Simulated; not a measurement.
# F2GaH6N: a reaction over two bond lengths

Aim: map the energy of F2GaH6N over two coordinates, and find its wells, ridges and stiffness.

Method: RHF/def2-SVP; program: unnamed code.

## 1. Reference run: F₂GaH₆N, relaxed

Input file input.yaml:

```yaml
crystal:
  periodic: [false, false, false]
  atoms:
    - { symbol: Ga, position_ang: [-0.658383, 0.361178, -1.219403] }
    - { symbol: F, position_ang: [-1.626552, -1.012102, 0.082632] }
    - { symbol: H, position_ang: [-0.180956, -0.543777, -2.40449] }
    - { symbol: H, position_ang: [-1.514119, 1.663167, -1.065805] }
    - { symbol: H, position_ang: [0.649819, -0.344431, 1.163411] }
    - { symbol: "N", position_ang: [1.060668, 0.513981, 0.226679] }
    - { symbol: H, position_ang: [-0.881226, -1.170637, 1.007108] }
    - { symbol: F, position_ang: [0.01677, -1.153932, 1.799643] }
    - { symbol: H, position_ang: [1.179858, 1.464136, 0.600918] }
    - { symbol: H, position_ang: [1.954221, 0.222517, -0.190692] }
basis:
  gaussian: { orbitals: def2-SVP }
hamiltonian:
  xc: hf
output:
  forces: true
relax:
  f_tol: 0.02
  max_steps: 120
  constraints:
    - { distance: [0, 5] }
    - { distance: [4, 7] }
    - { distance: [1, 6] }
    - { distance: [0, 1] }
    - { distance: [4, 5] }
    - { distance: [6, 7] }
  escape_saddle: false
```

Run with:

```
$ dft run input.yaml --threads 1 --pin off --max-ram 2560MiB --backend cpu --events-out ev --progress --plain --runs-dir out
```

Standard output, cut to the lines that bear on the results:

```text
Warning: RAYON_NUM_THREADS=1 ignored (pool sized by the plan → 1); use --threads N
[...]
Functional definition: HF
[...]
1118 factors; integrals over basis functions are off by at most 3.5e-4 eV
[...]
mean field -59310.74139116 eV, -2179.6295438608 hartree, gradient 2.3e-5 eV, S^2 0.000000; 0 other end points of the search recorded, 0 dependent functions left out
[...]
reference -59310.74139116 eV, -2179.6295438608 hartree; 31, 31 occupied and 73, 73 virtual orbitals, 1118 factors
relax step   1: F+E_penalty+E_count = -59310.74139116 eV  Δ(F+E_penalty+E_count) = +0.000e0 eV  max|allowed force component| = 9.374e-1 eV/Å  Δτ_max = 0.0000 Å  (33 SCF iters, accepted)
[...]
relax step   3: F+E_penalty+E_count = -59310.78151609 eV  Δ(F+E_penalty+E_count) = -2.400e-3 eV  max|allowed force component| = 2.561e-2 eV/Å  Δτ_max = 0.0160 Å  (26 SCF iters, accepted)
[...]
relax step   4: F+E_penalty+E_count = -59310.78180368 eV  Δ(F+E_penalty+E_count) = -2.876e-4 eV  max|allowed force component| = 1.764e-2 eV/Å  Δτ_max = 0.0045 Å  (27 SCF iters, accepted)
  distance Ga 0 - N 5 held at 2.251586 Å   reaction = +1.7736e0 eV/Å
  distance H 4 - F 7 held at 1.208650 Å   reaction = +1.2695e-1 eV/Å
  distance F 1 - H 6 held at 1.198040 Å   reaction = +1.9818e0 eV/Å
  distance Ga 0 - F 1 held at 2.125687 Å   reaction = +1.2387e0 eV/Å
  distance H 4 - N 5 held at 1.335341 Å   reaction = +2.4922e0 eV/Å
  distance H 6 - F 7 held at 1.197826 Å   reaction = +1.8885e0 eV/Å
1118 factors; integrals over basis functions are off by at most 3.4e-4 eV
[...]
mean field -59310.78180368 eV, -2179.6310289934 hartree, gradient 8.5e-6 eV, S^2 0.000000; 1 other end points of the search recorded, 0 dependent functions left out
[...]
reference -59310.78180368 eV, -2179.6310289934 hartree; 31, 31 occupied and 73, 73 virtual orbitals, 1118 factors
Total energy: -59310.78180368 eV, -2179.6310289934 hartree
Atom 0 at    -0.659758     0.370871    -1.237180 Å, force     0.803733    -0.688814     1.924171 eV/Å
Atom 1 at    -1.586879    -1.002098     0.094716 Å, force     1.704062     0.476951     0.796284 eV/Å
Atom 2 at    -0.201432    -0.507373    -2.437505 Å, force     0.000618     0.000988    -0.000952 eV/Å
Atom 3 at    -1.513485     1.666038    -1.112416 Å, force    -0.000580     0.000510     0.000350 eV/Å
Atom 4 at     0.657789    -0.344336     1.169873 Å, force     0.668384     1.510387    -1.701121 eV/Å
Atom 5 at     1.050272     0.509314     0.220993 Å, force    -2.079117    -1.706326     0.618380 eV/Å
Atom 6 at    -0.884909    -1.196236     1.045951 Å, force     0.274660     0.391775    -0.351670 eV/Å
Atom 7 at     0.029635    -1.148180     1.818018 Å, force    -1.377624     0.010868    -1.286291 eV/Å
Atom 8 at     1.176122     1.430921     0.606276 Å, force    -0.007611     0.017645     0.009636 eV/Å
Atom 9 at     1.932745     0.221179    -0.168725 Å, force     0.013476    -0.013986    -0.008788 eV/Å
Dipole moment:     0.484892     0.457098    -0.252797 e Å
```

It took 10 s on 1 thread of Arm Neoverse V2, shared host; peak memory 0.22 GiB.

Relaxation path:

| step | energy from step 1 (eV) | largest force component (eV/Å) |
| --- | --- | --- |
| 1 | 0.0000 | 0.9374 |
| 2 | -0.0377 | 0.1663 |
| 3 | -0.0401 | 0.0256 |
| 4 | -0.0404 | 0.0176 |

Close pairs (by a distance rule), those that changed most:

| bond | before (Å) | after (Å) | change (Å) |
| --- | --- | --- | --- |
| N6–H10 | 1.028 | 1.007 | -0.022 |
| N6–H9 | 1.028 | 1.007 | -0.021 |
| Ga1–H4 | 1.566 | 1.556 | -0.009 |
| Ga1–H3 | 1.566 | 1.556 | -0.009 |
| Ga1–F2 | 2.126 | 2.126 | +0.000 |
| Ga1–N6 | 2.252 | 2.252 | +0.000 |

## 2. Setting up the map

- distance Ga1–N6 (bond that forms): 11 values from 1.737 to 3.537 Å
- distance Ga1–F2 (bond that breaks): 11 values from 1.638 to 3.438 Å

Relaxed at each point: all other coordinates. Energies count from a guessed transition structure relaxed with its forming and breaking bonds held. Points are written as (first, second).

Of the runs on the grid, 3 are shown in the steps below; the others differ only in the two coordinates.

## 3. Point (3.315 Å, 3.216 Å)

Input file input.yaml:

```yaml
crystal:
  periodic: [false, false, false]
  atoms:
    - { symbol: Ga, position_ang: [-0.866527, -0.04629, -0.777682] }
    - { symbol: F, position_ang: [-3.141733, -2.078888, 0.239489] }
    - { symbol: H, position_ang: [-0.185764, -0.811652, -1.949466] }
    - { symbol: H, position_ang: [-1.518679, 1.354927, -0.594188] }
    - { symbol: H, position_ang: [2.074745, 0.551464, 1.154146] }
    - { symbol: "N", position_ang: [2.055669, 1.053411, 0.336164] }
    - { symbol: H, position_ang: [-2.332215, -1.857748, 0.680645] }
    - { symbol: F, position_ang: [-0.840325, -1.001341, 0.773784] }
    - { symbol: H, position_ang: [1.991763, 2.048875, 0.4644] }
    - { symbol: H, position_ang: [2.763166, 0.787343, -0.327288] }
basis:
  gaussian: { orbitals: def2-SVP }
hamiltonian:
  xc: hf
output:
  forces: true
relax:
  f_tol: 0.02
  max_steps: 50
  escape_saddle: false
  constraints: [{ distance: [0, 5] }, { distance: [0, 1] }]
scf:
  lower_state_search: "off"
```

Run with:

```
$ dft run input.yaml --threads 1 --pin off --max-ram 2560MiB --backend cpu --events-out ev --progress --plain --runs-dir out
```

Standard output, cut to the lines that bear on the results:

```text
Warning: RAYON_NUM_THREADS=1 ignored (pool sized by the plan → 1); use --threads N
[...]
[... 1 set-up line as earlier in the session ...]
[...]
1102 factors; integrals over basis functions are off by at most 5.6e-4 eV
[...]
mean field -59311.47764778 eV, -2179.6566007924 hartree, gradient 6.1e-7 eV, S^2 0.000000; 0 other end points of the search recorded, 0 dependent functions left out
[...]
reference -59311.47764778 eV, -2179.6566007924 hartree; 31, 31 occupied and 73, 73 virtual orbitals, 1102 factors
relax step   1: F+E_penalty+E_count = -59311.47764778 eV  Δ(F+E_penalty+E_count) = +0.000e0 eV  max|allowed force component| = 2.270e0 eV/Å  Δτ_max = 0.0000 Å  (23 SCF iters, accepted)
[...]
relax step   6: F+E_penalty+E_count = -59311.66166448 eV  Δ(F+E_penalty+E_count) = -5.704e-4 eV  max|allowed force component| = 2.629e-2 eV/Å  Δτ_max = 0.0315 Å  (26 SCF iters, accepted)
[...]
Atom 1 at    -3.175824    -2.086733     0.218483 Å, force     0.046594     0.042497    -0.019915 eV/Å
Atom 2 at    -0.256874    -0.833830    -1.955418 Å, force     0.001850    -0.002166     0.001765 eV/Å
Atom 3 at    -1.567960     1.314399    -0.610011 Å, force    -0.002075    -0.000241     0.000209 eV/Å
Atom 4 at     2.192101     0.609469     1.177847 Å, force    -0.001002    -0.000706     0.000584 eV/Å
Atom 5 at     2.062025     1.081172     0.298904 Å, force    -0.413356    -0.162788    -0.150677 eV/Å
Atom 6 at    -2.407095    -1.900602     0.676475 Å, force     0.001338    -0.000415    -0.001087 eV/Å
Atom 7 at    -0.920497    -1.037015     0.751255 Å, force    -0.000491    -0.002334    -0.000003 eV/Å
Atom 8 at     2.095639     2.070176     0.477422 Å, force    -0.000642    -0.000171    -0.000401 eV/Å
Atom 9 at     2.845139     0.850382    -0.288094 Å, force     0.001535     0.000591     0.000383 eV/Å
Dipole moment:     0.948274     0.621881    -0.064324 e Å
Checks for a lower state left out: stability, starts, cluster_reference, orbital_swaps, neighbouring_geometries, increment
```

It took 12 s on 1 thread of Arm Neoverse V2, shared host; peak memory 0.2 GiB.

Step by step:

| step | energy from step 1 (eV) | largest force component (eV/Å) |
| --- | --- | --- |
| 1 | 0.0000 | 2.2702 |
| 2 | -0.1020 | 0.7403 |
| 3 | -0.1453 | 1.0736 |
| 4 | -0.1827 | 0.1306 |
| 5 | -0.1834 | 0.0788 |
| 6 | -0.1840 | 0.0263 |
| 7 | -0.1842 | 0.0040 |

Distances of close pairs at the start and the end, largest changes first:

| bond | before (Å) | after (Å) | change (Å) |
| --- | --- | --- | --- |
| H5–N6 | 0.960 | 1.006 | +0.046 |
| Ga1–F8 | 1.822 | 1.785 | -0.037 |
| F2–H7 | 0.948 | 0.914 | -0.034 |
| Ga1–H4 | 1.556 | 1.556 | -0.001 |
| Ga1–H3 | 1.556 | 1.556 | -0.001 |
| N6–H10 | 1.006 | 1.006 | -0.000 |
| N6–H9 | 1.006 | 1.006 | -0.000 |

On the map this point reads −0.88 eV.

[end of part 1 of 2]
